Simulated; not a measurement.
# ScTa2: what a guessed cell relaxes into

Aim: relax a trial structure of ScTa2 and see where it ends.

Computed with an electronic-structure code (DFT PBE, scalar-relativistic, plane waves, PAW, unless a step's input says otherwise).

## (1) The structure to begin with

The structure is tetragonal, space group P4/mmm (No. 123). Conventional cell: a = 3.359 Å, b = 3.359 Å, c = 4.597 Å, α = 90.00°, β = 90.00°, γ = 90.00°. Sc (site symmetry 4/mmm) is surrounded by 4 Ta at 2.38 Å. Ta (site symmetry 4/mmm) has 2 Ta at 2.30 Å as nearest neighbours. Ta (site symmetry 4/mmm) has 2 Ta at 2.30 Å and 4 Sc at 2.38 Å as nearest neighbours.

As a file:

```cif
data_structure
_symmetry_space_group_name_H-M 'P4/mmm'
_symmetry_Int_Tables_number 123
_cell_length_a 3.3589
_cell_length_b 3.3589
_cell_length_c 4.5972
_cell_angle_alpha 90.000
_cell_angle_beta 90.000
_cell_angle_gamma 90.000
_cell_volume 51.87
loop_
_atom_site_label
_atom_site_type_symbol
_atom_site_symmetry_multiplicity
_atom_site_Wyckoff_symbol
_atom_site_fract_x
_atom_site_fract_y
_atom_site_fract_z
_atom_site_occupancy
Sc1 Sc 1 b 0.00000 0.00000 0.50000 1
Ta1 Ta 1 c 0.50000 0.50000 0.00000 1
Ta2 Ta 1 d 0.50000 0.50000 0.50000 1
```

Recipe of the guess: random cell by space group and Wyckoff sites (P4/mmm, No. 123). Its size is a rough estimate.

## (2) Probe: one point on a coarse mesh

input.yaml

```yaml
crystal:
  lattice:
    - [3.35890828, 0.0, 0.0]
    - [0.0, 3.35890828, 0.0]
    - [0.0, 0.0, 4.59720046]
  atoms:
    - { symbol: Sc, position: [0.0, 0.0, 0.5] }
    - { symbol: Ta, position: [0.5, 0.5, 0.0] }
    - { symbol: Ta, position: [0.5, 0.5, 0.5] }
basis:
  ecutwfc: 420
kpoints:
  mp_grid: { grid: [6, 6, 4] }
hamiltonian:
  xc: pbe
scf:
  occupations: { method: gaussian, width: 0.1 }
  lower_state_search: "off"
output:
  forces: true
  stress: true
  eigenvalues: true
```

On the command line:

```console
> dft run input.yaml --threads 1 --pin off --max-ram 2560MiB --backend cpu --events-out ev --progress --plain --runs-dir out
```

Standard output, shortened:

```text
[...]
SCF converged after 7 iterations
Free energy (F): -21993.476702 eV
[...]
E sigma→0 (E₀):  -21993.465324 eV
Entropy (-TS):   -0.022756 eV (-7.585 meV/atom)
Fermi energy:    17.692001 eV
[...]
--- Forces (eV/Å), atoms counted from 1 ---
  atom   1  Sc    -0.00000000    -0.00000000     0.00000000
  atom   2  Ta     0.00000000     0.00000000     0.00000000
  atom   3  Ta     0.00000000     0.00000000     0.00000000
[...]
--- Stress (GPa, compression-positive) ---
       45.314931       0.000000       0.000000
        0.000000      45.314931       0.000000
        0.000000       0.000000      56.687829
  P = ⅓ Tr σ = 49.1059 GPa (491.059 kbar)
--- Band table (eV; the first three rows and the last of 30) ---
  k-point 0: bands = ["-50.1794", "-49.0628", "-30.2777", "-18.7706", "-16.7027", "-16.7027", "-15.9656", "-15.9656", "-14.1796", "-8.9026", "-8.8526", "-8.8526", "10.7650", "12.6078", "14.0230", "14.9264", "14.9264", "15.2970", "15.4510", "17.3542", "19.4980", "20.8162", "22.0972"]
[...]
```

Wall time 1.1 s (1 thread of Intel Xeon 6975P-C (Granite Rapids), shared host); peak memory 0.4 GiB.

Read-out: pressure 49.1 GPa, largest force 0.00 eV/Å, gap on this mesh none (metal). A cheap, loose relaxation comes first.

## (3) Coarse relaxation

Changes to input.yaml since step 2:

```diff
@@ -22 +22,6 @@
   eigenvalues: true
+relax:
+  adjacent_minimum: "off"
+  f_tol: 0.04
+  max_steps: 70
+  cell: { stress_tol: 0.4 }
```

On the command line:

```console
> dft run input.yaml --threads 1 --pin off --max-ram 2560MiB --backend cpu --events-out ev --progress --plain --runs-dir out
```

Standard output:

```text
Warning: RAYON_NUM_THREADS=1 ignored (pool sized by the plan → 1); use --threads N
Engine: dft, x86_64-unknown-linux-gnu
Pseudopotentials: kind: paw
Pseudopotential: Sc, paw, valence charge 11, recommended cutoff 420 eV (normal), Sc.paw
Pseudopotential: Ta, paw, valence charge 13, recommended cutoff 420 eV (normal), Ta.paw
Functional definition: PBE
  parameter kappa = 0.804
  parameter beta = 0.06672455060314922
  exchange = pbe_x(kappa = kappa, mu = beta*pi^2/3)
  correlation = pbe_c(beta = beta)
Crystal: 3 atoms, lattice volume = 51.867 Å³
Basis set: ecut = 420 eV, 1039 PW (Γ), exchange–correlation on 48×48×64 points (8 copies of the dense FFT grid, shifted against one another)
Bands: 23, of which v1, the nominal top of the filled ones, is band 19 counted from 1 (18 counted from 0)
Symmetry: 16 space group operations
Space group: P4/mmm (ITA 123), of the structure as read, at distance tolerance 3.7e-5 Å
k-points: 30 of 144
Non-local potential: Sc, projectors of the file, l = 0: 3, l = 1: 2, l = 2: 3, l = 3: 1
Non-local potential: Ta, projectors of the file, l = 0: 3, l = 1: 2, l = 2: 2, l = 3: 1
PAW form: soft (Blöchl's): semilocal exchange-correlation on the pseudo side does not see the compensation charge
PAW one-centre angular grid: Sc, 590 points (default); XC on 64 Gauss nodes
PAW one-centre angular grid: Ta, 590 points (default); XC on 64 Gauss nodes
Initial density: superposition of atomic densities (neutral atoms: chi_scale 0, normalization atom), corrected by the library's trained network
Initial wavefunctions: pseudopotential atomic-orbital guess
Functional: x = pbe(κ = 0.804, μ = 0.2195149727645171), c = pbe(β = 0.06672455060314922)
SCF iter   1: F=—  HF=-21993.558948 eV  |F-HF|=—  |Δ(HF+E_count)|=         —  Δρ=2.36e-2  dr2=6.45e-1  ethr=1.77e-3  ⟨swp⟩=4.3  Hψ=3001  notcnv=0
preconditioner: auto → Kerker (q_TF=auto, 2.579 Å⁻¹)  [metal: Δε(μ)=0.024 eV  Ē_g=4.265 eV  σ=0.100 eV  W_gap=0.13  n_scr=14 (ndim 8)  ℏωp=18.6 eV  f_vac=0.000  D(μ)=4.80/eV (n_scr^D=56)]
SCF iter   2: F=—  HF=-21993.480810 eV  |F-HF|=—  |Δ(HF+E_count)|=   7.81e-2  Δρ=8.55e-3  dr2=2.40e-2  ethr=1.74e-3  ⟨swp⟩=2.0  Hψ=1037  notcnv=0  defer=6
SCF iter   3: F=—  HF=-21993.477698 eV  |F-HF|=—  |Δ(HF+E_count)|=   3.11e-3  Δρ=4.71e-3  dr2=7.61e-3  ethr=6.48e-5  ⟨swp⟩=1.8  Hψ=747  notcnv=0  defer=8
SCF iter   4: F=—  HF=-21993.476779 eV  |F-HF|=—  |Δ(HF+E_count)|=   9.19e-4  Δρ=6.91e-4  dr2=3.20e-4  ethr=2.06e-5  ⟨swp⟩=2.0  Hψ=873  notcnv=0  defer=8
SCF iter   5: F=—  HF=-21993.476750 eV  |F-HF|=—  |Δ(HF+E_count)|=   2.96e-5  Δρ=1.83e-4  dr2=3.41e-5  ethr=8.66e-7  ⟨swp⟩=2.0  Hψ=865  notcnv=0  defer=8
SCF iter   6: F=—  HF=-21993.476702 eV  |F-HF|=—  |Δ(HF+E_count)|=   4.75e-5  Δρ=3.50e-5  dr2=5.13e-7  ethr=9.22e-8  ⟨swp⟩=2.2  Hψ=864  notcnv=0  defer=8
SCF iter   7: F=-21993.476702 eV  HF=-21993.476702 eV  |F-HF|=2.62e-8  |Δ(HF+E_count)|=   9.67e-9  Δρ=1.01e-5  dr2=6.04e-8  ethr=2.70e-10  ⟨swp⟩=6.6  Hψ=2924  notcnv=0
SCF 1 converged in 7 iterations: F = -21993.476702 eV  dr2 = 6.04e-8
relax step   1: F+E_penalty+E_count = -21993.47670205 eV  Δ(F+E_penalty+E_count) = +0.000e0 eV  max|allowed force component| = 4.312e-29 eV/Å  Δτ_max = 0.0000 Å  P = +49.106 GPa  Ω = 51.867 Å³  (7 SCF iters, dr2 threshold 1.00e-7 eV, accepted)
Crystal: 3 atoms, lattice volume = 59.057 Å³
Basis set: ecut = 420 eV, 1149 PW (Γ), exchange–correlation on 48×48×64 points (8 copies of the dense FFT grid, shifted against one another)
Initial density: handed on by an earlier stage of this run
Initial wavefunctions: those handed on with the density
SCF iter   1: F=—  HF=-21995.152442 eV  |F-HF|=—  |Δ(HF+E_count)|=         —  Δρ=2.65e-2  dr2=1.63e0  ethr=3.10e-3  ⟨swp⟩=7.2  Hψ=3388  notcnv=0
preconditioner: auto → Kerker (q_TF=auto, 2.524 Å⁻¹)  [metal: Δε(μ)=0.046 eV  Ē_g=3.782 eV  σ=0.100 eV  W_gap=0.25  n_scr=14 (ndim 8)  ℏωp=17.4 eV  f_vac=0.000  D(μ)=4.96/eV (n_scr^D=56)]
SCF iter   2: F=—  HF=-21995.035465 eV  |F-HF|=—  |Δ(HF+E_count)|=   1.17e-1  Δρ=1.09e-2  dr2=2.68e-1  ethr=3.10e-3  ⟨swp⟩=1.0  Hψ=930  notcnv=0
SCF iter   3: F=—  HF=-21995.007769 eV  |F-HF|=—  |Δ(HF+E_count)|=   2.77e-2  Δρ=2.55e-3  dr2=6.20e-3  ethr=7.25e-4  ⟨swp⟩=2.1  Hψ=795  notcnv=0  defer=3
SCF iter   4: F=—  HF=-21995.006203 eV  |F-HF|=—  |Δ(HF+E_count)|=   1.57e-3  Δρ=5.17e-4  dr2=2.53e-4  ethr=1.67e-5  ⟨swp⟩=2.0  Hψ=826  notcnv=0  defer=3
SCF iter   5: F=—  HF=-21995.006165 eV  |F-HF|=—  |Δ(HF+E_count)|=   3.81e-5  Δρ=1.88e-4  dr2=3.34e-5  ethr=6.84e-7  ⟨swp⟩=2.0  Hψ=863  notcnv=0  defer=5
SCF iter   6: F=—  HF=-21995.006161 eV  |F-HF|=—  |Δ(HF+E_count)|=   3.69e-6  Δρ=5.42e-5  dr2=1.73e-6  ethr=9.02e-8  ⟨swp⟩=2.0  Hψ=861  notcnv=0  defer=5
SCF iter   7: F=-21995.006161 eV  HF=-21995.006161 eV  |F-HF|=4.82e-8  |Δ(HF+E_count)|=   1.84e-7  Δρ=1.16e-5  dr2=1.30e-7  ethr=8.11e-10  ⟨swp⟩=7.0  Hψ=2959  notcnv=0
the search or the solves at the SCF's close seem to have found levels that the self-consistency loop had missed (the run counts 1). By its estimate they hold under 1e-12 electrons; where the run keeps them, the occupations were computed again with them
SCF 2 converged in 7 iterations: F = -21995.006161 eV  dr2 = 1.30e-7
relax step   2: F+E_penalty+E_count = -21995.00616078 eV  Δ(F+E_penalty+E_count) = -1.529e0 eV  max|allowed force component| = 6.311e-30 eV/Å  Δτ_max = 0.0000 Å  P = +21.744 GPa  Ω = 59.057 Å³  energy of the carried Pulay correction = -2.527e-3 eV  (7 SCF iters, dr2 threshold 3.00e-7 eV, accepted)
Crystal: 3 atoms, lattice volume = 66.210 Å³
Basis set: ecut = 420 eV, 1289 PW (Γ), exchange–correlation on 48×48×64 points (8 copies of the dense FFT grid, shifted against one another)
SCF iter   1: F=—  HF=-21995.799980 eV  |F-HF|=—  |Δ(HF+E_count)|=         —  Δρ=2.48e-2  dr2=1.67e0  ethr=3.10e-3  ⟨swp⟩=6.9  Hψ=3209  notcnv=0
preconditioner: auto → Kerker (q_TF=auto, 2.476 Å⁻¹)  [metal: Δε(μ)=0.036 eV  Ē_g=3.430 eV  σ=0.100 eV  W_gap=0.20  n_scr=18 (ndim 8)  ℏωp=16.5 eV  f_vac=0.000  D(μ)=5.71/eV (n_scr^D=66)]
SCF iter   2: F=—  HF=-21995.688820 eV  |F-HF|=—  |Δ(HF+E_count)|=   1.11e-1  Δρ=1.03e-2  dr2=2.93e-1  ethr=3.10e-3  ⟨swp⟩=1.0  Hψ=931  notcnv=0  defer=1
SCF iter   3: F=—  HF=-21995.660772 eV  |F-HF|=—  |Δ(HF+E_count)|=   2.80e-2  Δρ=2.09e-3  dr2=8.02e-3  ethr=7.93e-4  ⟨swp⟩=2.0  Hψ=764  notcnv=0  defer=3
SCF iter   4: F=—  HF=-21995.659784 eV  |F-HF|=—  |Δ(HF+E_count)|=   9.88e-4  Δρ=5.29e-4  dr2=3.47e-4  ethr=2.17e-5  ⟨swp⟩=2.0  Hψ=815  notcnv=0  defer=3
SCF iter   5: F=—  HF=-21995.659767 eV  |F-HF|=—  |Δ(HF+E_count)|=   1.67e-5  Δρ=1.23e-4  dr2=1.93e-5  ethr=9.38e-7  ⟨swp⟩=1.8  Hψ=755  notcnv=0  defer=3
SCF iter   6: F=—  HF=-21995.659826 eV  |F-HF|=—  |Δ(HF+E_count)|=   5.88e-5  Δρ=3.22e-5  dr2=9.43e-7  ethr=5.21e-8  ⟨swp⟩=2.0  Hψ=850  notcnv=0  defer=5
SCF iter   7: F=-21995.659825 eV  HF=-21995.659826 eV  |F-HF|=7.91e-8  |Δ(HF+E_count)|=   6.39e-8  Δρ=9.79e-6  dr2=1.12e-7  ethr=8.11e-10  ⟨swp⟩=6.1  Hψ=2742  notcnv=0
SCF 3 converged in 7 iterations: F = -21995.659825 eV  dr2 = 1.12e-7
relax step   3: F+E_penalty+E_count = -21995.65982549 eV  Δ(F+E_penalty+E_count) = -6.537e-1 eV  max|allowed force component| = 3.287e-30 eV/Å  Δτ_max = 0.0000 Å  P = +7.119 GPa  Ω = 66.210 Å³  energy of the carried Pulay correction = -4.804e-3 eV  (7 SCF iters, dr2 threshold 3.00e-7 eV, accepted)
Crystal: 3 atoms, lattice volume = 71.375 Å³
Basis set: ecut = 420 eV, 1401 PW (Γ), exchange–correlation on 48×48×64 points (8 copies of the dense FFT grid, shifted against one another)
iter 1 solved again at ethr=2.05e-3 eV; its pass at ethr=3.10e-3 eV (dr2=7.59e-1 eV) is discarded
SCF iter   1: F=—  HF=-21995.909025 eV  |F-HF|=—  |Δ(HF+E_count)|=         —  Δρ=1.67e-2  dr2=7.60e-1  ethr=2.05e-3  ⟨swp⟩=1.0  Hψ=4258  notcnv=0
preconditioner: auto → Kerker (q_TF=auto, 2.445 Å⁻¹)  [metal: Δε(μ)=0.018 eV  Ē_g=3.283 eV  σ=0.100 eV  W_gap=0.10  n_scr=18 (ndim 8)  ℏωp=15.8 eV  f_vac=0.000  D(μ)=5.00/eV (n_scr^D=56)]
SCF iter   2: F=—  HF=-21995.855401 eV  |F-HF|=—  |Δ(HF+E_count)|=   5.36e-2  Δρ=6.86e-3  dr2=1.29e-1  ethr=2.05e-3  ⟨swp⟩=1.4  Hψ=706  notcnv=0
SCF iter   3: F=—  HF=-21995.842459 eV  |F-HF|=—  |Δ(HF+E_count)|=   1.29e-2  Δρ=1.32e-3  dr2=2.11e-3  ethr=3.49e-4  ⟨swp⟩=1.7  Hψ=765  notcnv=0
SCF iter   4: F=—  HF=-21995.842228 eV  |F-HF|=—  |Δ(HF+E_count)|=   2.31e-4  Δρ=2.98e-4  dr2=1.26e-4  ethr=5.70e-6  ⟨swp⟩=2.0  Hψ=854  notcnv=0
SCF iter   5: F=—  HF=-21995.842296 eV  |F-HF|=—  |Δ(HF+E_count)|=   6.78e-5  Δρ=6.54e-5  dr2=5.70e-6  ethr=3.41e-7  ⟨swp⟩=1.9  Hψ=763  notcnv=0
SCF iter   6: F=—  HF=-21995.842295 eV  |F-HF|=—  |Δ(HF+E_count)|=   4.31e-7  Δρ=1.93e-5  dr2=3.98e-7  ethr=8.11e-10  ⟨swp⟩=6.7  Hψ=2953  notcnv=0
SCF iter   7: F=-21995.842295 eV  HF=-21995.842295 eV  |F-HF|=2.43e-8  |Δ(HF+E_count)|=   3.42e-8  Δρ=6.89e-6  dr2=4.60e-8  ethr=8.11e-10  ⟨swp⟩=4.8  Hψ=2448  notcnv=0
SCF 4 converged in 7 iterations: F = -21995.842295 eV  dr2 = 4.60e-8
relax step   4: F+E_penalty+E_count = -21995.84229514 eV  Δ(F+E_penalty+E_count) = -1.825e-1 eV  max|allowed force component| = 1.683e-29 eV/Å  Δτ_max = 0.0000 Å  P = +1.445 GPa  Ω = 71.375 Å³  energy of the carried Pulay correction = -6.361e-3 eV  (7 SCF iters, dr2 threshold 3.00e-7 eV, accepted)
Crystal: 3 atoms, lattice volume = 73.156 Å³
Basis set: ecut = 420 eV, 1465 PW (Γ), exchange–correlation on 48×48×64 points (8 copies of the dense FFT grid, shifted against one another)
iter 1 solved again at ethr=1.98e-4 eV; its pass at ethr=3.10e-3 eV (dr2=7.33e-2 eV) is discarded
SCF iter   1: F=—  HF=-21995.857569 eV  |F-HF|=—  |Δ(HF+E_count)|=         —  Δρ=5.03e-3  dr2=7.20e-2  ethr=1.98e-4  ⟨swp⟩=1.0  Hψ=3798  notcnv=0
preconditioner: auto → Kerker (q_TF=auto, 2.435 Å⁻¹)  [metal: Δε(μ)=0.006 eV  Ē_g=3.230 eV  σ=0.100 eV  W_gap=0.03  n_scr=18 (ndim 8)  ℏωp=15.7 eV  f_vac=0.000  D(μ)=4.38/eV (n_scr^D=40)]
SCF iter   2: F=—  HF=-21995.852231 eV  |F-HF|=—  |Δ(HF+E_count)|=   5.34e-3  Δρ=1.95e-3  dr2=1.12e-2  ethr=1.95e-4  ⟨swp⟩=1.1  Hψ=692  notcnv=0
SCF iter   3: F=—  HF=-21995.851047 eV  |F-HF|=—  |Δ(HF+E_count)|=   1.18e-3  Δρ=3.93e-4  dr2=1.70e-4  ethr=3.02e-5  ⟨swp⟩=1.6  Hψ=713  notcnv=0
SCF iter   4: F=—  HF=-21995.851119 eV  |F-HF|=—  |Δ(HF+E_count)|=   7.11e-5  Δρ=8.67e-5  dr2=1.09e-5  ethr=4.60e-7  ⟨swp⟩=2.1  Hψ=892  notcnv=0
SCF iter   5: F=—  HF=-21995.851118 eV  |F-HF|=—  |Δ(HF+E_count)|=   5.95e-7  Δρ=1.90e-5  dr2=3.17e-7  ethr=2.95e-8  ⟨swp⟩=1.9  Hψ=778  notcnv=0
SCF iter   6: F=-21995.851118 eV  HF=-21995.851118 eV  |F-HF|=2.05e-8  |Δ(HF+E_count)|=   2.79e-8  Δρ=5.79e-6  dr2=3.74e-8  ethr=8.11e-10  ⟨swp⟩=5.5  Hψ=2690  notcnv=0
the search or the solves at the SCF's close seem to have found levels that the self-consistency loop had missed (the run counts 1). By its estimate they hold under 1e-12 electrons; where the run keeps them, the occupations were computed again with them
SCF 5 converged in 6 iterations: F = -21995.851118 eV  dr2 = 3.74e-8
relax step   5: F+E_penalty+E_count = -21995.85111787 eV  Δ(F+E_penalty+E_count) = -8.823e-3 eV  max|allowed force component| = 8.625e-29 eV/Å  Δτ_max = 0.0000 Å  P = -0.111 GPa  Ω = 73.156 Å³  energy of the carried Pulay correction = -6.869e-3 eV  (6 SCF iters, dr2 threshold 3.00e-7 eV, accepted)
Basis set: ecut = 420 eV, 1465 PW (Γ), exchange–correlation on 54×54×72 points (8 copies of the dense FFT grid, shifted against one another)
Initial wavefunctions: pseudopotential atomic-orbital guess (no wavefunctions were taken with the density)
iter 1 solved again at ethr=1.74e-7 eV; its pass at ethr=3.10e-3 eV (dr2=6.43e-5 eV) is discarded
SCF iter   1: F=—  HF=-21995.864593 eV  |F-HF|=—  |Δ(HF+E_count)|=         —  Δρ=8.57e-4  dr2=4.24e-5  ethr=1.74e-7  ⟨swp⟩=2.9  Hψ=4538  notcnv=0
preconditioner: auto → Kerker (q_TF=auto, 2.435 Å⁻¹)  [metal: Δε(μ)=0.014 eV  Ē_g=3.228 eV  σ=0.100 eV  W_gap=0.08  n_scr=18 (ndim 8)  ℏωp=15.7 eV  f_vac=0.000  D(μ)=4.34/eV (n_scr^D=40)]
SCF iter   2: F=—  HF=-21995.865384 eV  |F-HF|=—  |Δ(HF+E_count)|=   7.91e-4  Δρ=4.41e-4  dr2=1.12e-5  ethr=1.15e-7  ⟨swp⟩=1.6  Hψ=778  notcnv=0
SCF iter   3: F=—  HF=-21995.865663 eV  |F-HF|=—  |Δ(HF+E_count)|=   2.79e-4  Δρ=1.52e-5  dr2=6.68e-8  ethr=3.04e-8  ⟨swp⟩=2.1  Hψ=1154  notcnv=0
SCF iter   4: F=—  HF=-21995.865665 eV  |F-HF|=—  |Δ(HF+E_count)|=   1.30e-6  Δρ=4.37e-6  dr2=8.47e-9  ethr=1.81e-10  ⟨swp⟩=2.2  Hψ=1171  notcnv=0
iter 5 did not close the SCF: its close was put off for the readings that it lacked (scf_convergence_deferred on its scf_iter line)
SCF iter   5: F=-21995.865665 eV  HF=-21995.865665 eV  |F-HF|=5.46e-11  |Δ(HF+E_count)|=   5.70e-9  Δρ=6.16e-7  dr2=3.14e-10  ethr=2.29e-11  ⟨swp⟩=2.0  Hψ=861  notcnv=0
SCF iter   6: F=-21995.865665 eV  HF=-21995.865665 eV  |F-HF|=3.64e-12  |Δ(HF+E_count)|=  1.46e-11  Δρ=1.49e-7  dr2=2.39e-11  ethr=1.00e-12  ⟨swp⟩=2.1  Hψ=2190  notcnv=0
SCF 6 converged in 6 iterations: F = -21995.865665 eV  dr2 = 2.39e-11
relax step   6: F+E_penalty+E_count = -21995.86566470 eV  Δ(F+E_penalty+E_count) = -1.455e-2 eV  max|allowed force component| = 4.207e-29 eV/Å  Δτ_max = 0.0000 Å  P = +0.055 GPa  Ω = 73.156 Å³  stress off target by 1.58e-1 GPa  SCF on the basis re-selected at this cell (its energy is not comparable with the rows above)  (6 SCF iters)
basis re-selected at this cell: Δ(F+E_penalty+E_count) = -1.455e-2 eV, ΔP = +0.166 GPa vs the last step (what re-selecting the basis moved, of the pressure what is left beyond the Pulay correction that the steps carried, after the strain that the cell walked since its last selection, with what the two solves' SCF thresholds leave and, on support functions, any second-order correction that the steps lacked; it is no measure of the basis error at this ecutwfc). The dense FFT grid was sized anew with the basis: this SCF ran on 27×27×36 points, the steps before it on 24×24×32, so part of this shift can come from that change (see relax.cell in the input reference). This SCF's stress stands 1.58e-1 GPa from its target on what of the cell is left free (relax.cell.stress_tol is 4.00e-1 GPa) and its largest allowed force component is 4.21e-29 eV/Å (relax.f_tol is 4.00e-2 eV/Å): within both
SCF converged after 6 iterations
Free energy (F): -21995.865665 eV
Harris-Foulkes:  -21995.865665 eV  (|F-HF|=3.64e-12)
Internal energy: -21995.843960 eV  (E = F + TS)
E sigma→0 (E₀):  -21995.854812 eV
Entropy (-TS):   -0.021705 eV (-7.235 meV/atom)
Fermi energy:    11.771821 eV
--- Per-component energies (eV) ---
  E_band       = -535.124701
  E_kinetic    = 991.476316
  E_local      = -2695.647248  (includes V_loc(G=0)·N_el)
  E_nonlocal   = 117.073664
  E_hartree    = 963.871405
  E_xc         = -538.018184
  E_vxc        = -533.040565  (∫ρ·V_xc dr)
  E_paw        = -17749.613780  (= ΣΔE_a)
  E_vpaw       = -342.729982  (= ΣTr[D̂ρ^β])
  E_aug_tail   = 0.000337  (compensation charges beyond the density's cutoff)
  E_ewald      = -3084.986469
  E_smearing   = -0.021705  (= −TS)
  E_closure    = 0.000000  (closes the sum)
  Σ components = -21995.865665   (vs F -21995.865665, Δ=0.00e0)
--- Forces (eV/Å), atoms counted from 1 ---
  atom   1  Sc     0.00000000     0.00000000     0.00000000
  atom   2  Ta     0.00000000    -0.00000000    -0.00000000
  atom   3  Ta    -0.00000000    -0.00000000    -0.00000000
  max |Σ_I F_I| component: 7.67e-29 eV/Å
--- Stress (GPa, compression-positive) ---
        0.003984       0.000000       0.000000
        0.000000       0.003984       0.000000
        0.000000       0.000000       0.157623
  P = ⅓ Tr σ = 0.0552 GPa (0.552 kbar)
--- Band table (eV; the first three rows and the last of 30) ---
  k-point 0: bands = ["-56.5453", "-55.3562", "-37.0888", "-23.9916", "-23.0572", "-23.0572", "-21.9657", "-21.9657", "-21.0948", "-15.8288", "-15.6787", "-15.6787", "5.6371", "8.7723", "8.9346", "9.7464", "9.7464", "10.2674", "10.5188", "12.1656", "13.3200", "13.7732", "15.0195"]
  k-point 1: bands = ["-56.5368", "-55.3659", "-37.0888", "-23.6555", "-23.0442", "-23.0442", "-21.9824", "-21.9824", "-21.5354", "-15.8299", "-15.6787", "-15.6787", "6.2510", "9.1159", "9.2431", "9.9083", "10.3383", "10.3383", "10.5865", "11.7470", "13.3512", "13.6307", "14.1141"]
  k-point 2: bands = ["-56.5281", "-55.3759", "-37.0887", "-23.0578", "-23.0308", "-23.0308", "-22.2354", "-21.9994", "-21.9994", "-15.8310", "-15.6786", "-15.6786", "7.3259", "8.0011", "9.3543", "10.6596", "11.2954", "11.7250", "11.7250", "12.2618", "12.2874", "12.2874", "12.6305"]
  k-point 29: bands = ["-56.5270", "-55.3741", "-37.0855", "-23.0580", "-23.0580", "-23.0525", "-22.2272", "-22.0502", "-22.0502", "-15.8267", "-15.6891", "-15.6891", "9.8847", "9.8847", "10.6282", "10.6844", "10.6962", "10.6962", "10.8291", "12.6432", "13.1098", "14.1997", "14.4937"]
--- Relaxed structure (5 steps of the walk, 5 accepted, 1 SCFs on fresh bases) ---
  F+E_penalty+E_count = -21995.86566470 eV   max|allowed force component| = 4.207e-29 eV/Å   (the final SCF, on the basis selected at the relaxed cell)
  cell:  # Å, volume = 73.1558 Å³
    - [3.8609084371200337, 5.897767353803383e-33, 0.0]
    - [5.897767353803383e-33, 3.8609084371200337, 0.0]
    - [0.0, 0.0, 4.907603751031309]
  atoms:
    - { symbol: Sc, position: [4.897618582281632e-35, -5.972705588148333e-37, 0.5] }
    - { symbol: Ta, position: [0.4999999999999999, 0.4999999999999999, 0.0] }
    - { symbol: Ta, position: [0.4999999999999999, 0.4999999999999999, 0.5] }
```

It took 7.8 s on 1 thread of Intel Xeon 6975P-C (Granite Rapids), shared host; peak memory 0.42 GiB.

Relaxation path:

```
step  E - E(step 1) (eV/cell)  largest force component (eV/Å)  pressure (GPa)  volume (Å³)
   1                   0.0000                          0.0000           49.11        51.87
   2                  -1.5295                          0.0000           21.74        59.06
   3                  -2.1831                          0.0000            7.12        66.21
   4                  -2.3656                          0.0000            1.44        71.37
   5                  -2.3744                          0.0000           -0.11        73.16
   6                  -2.3890                          0.0000            0.06        73.16
```

Step 1 is the start. Step 6 repeats the geometry before it on a plane-wave basis chosen anew for that cell, so its energy need not be comparable with the rows above.

|  | before | after | change |
| --- | --- | --- | --- |
| a (Å) | 3.359 | 3.861 | +14.9 % |
| b (Å) | 3.359 | 3.861 | +14.9 % |
| c (Å) | 4.597 | 4.908 | +6.8 % |
| volume (Å³/atom) | 17.29 | 24.39 | +41.0 % |
| shortest distance (Å) | 2.299 | 2.454 | +6.8 % |
| space group (0.01 Å) | P4/mmm | P4/mmm | same |

The run keeps the 16 symmetry operations of the start, so it could not have lowered the symmetry.

(Continued in part 2 of 3.)
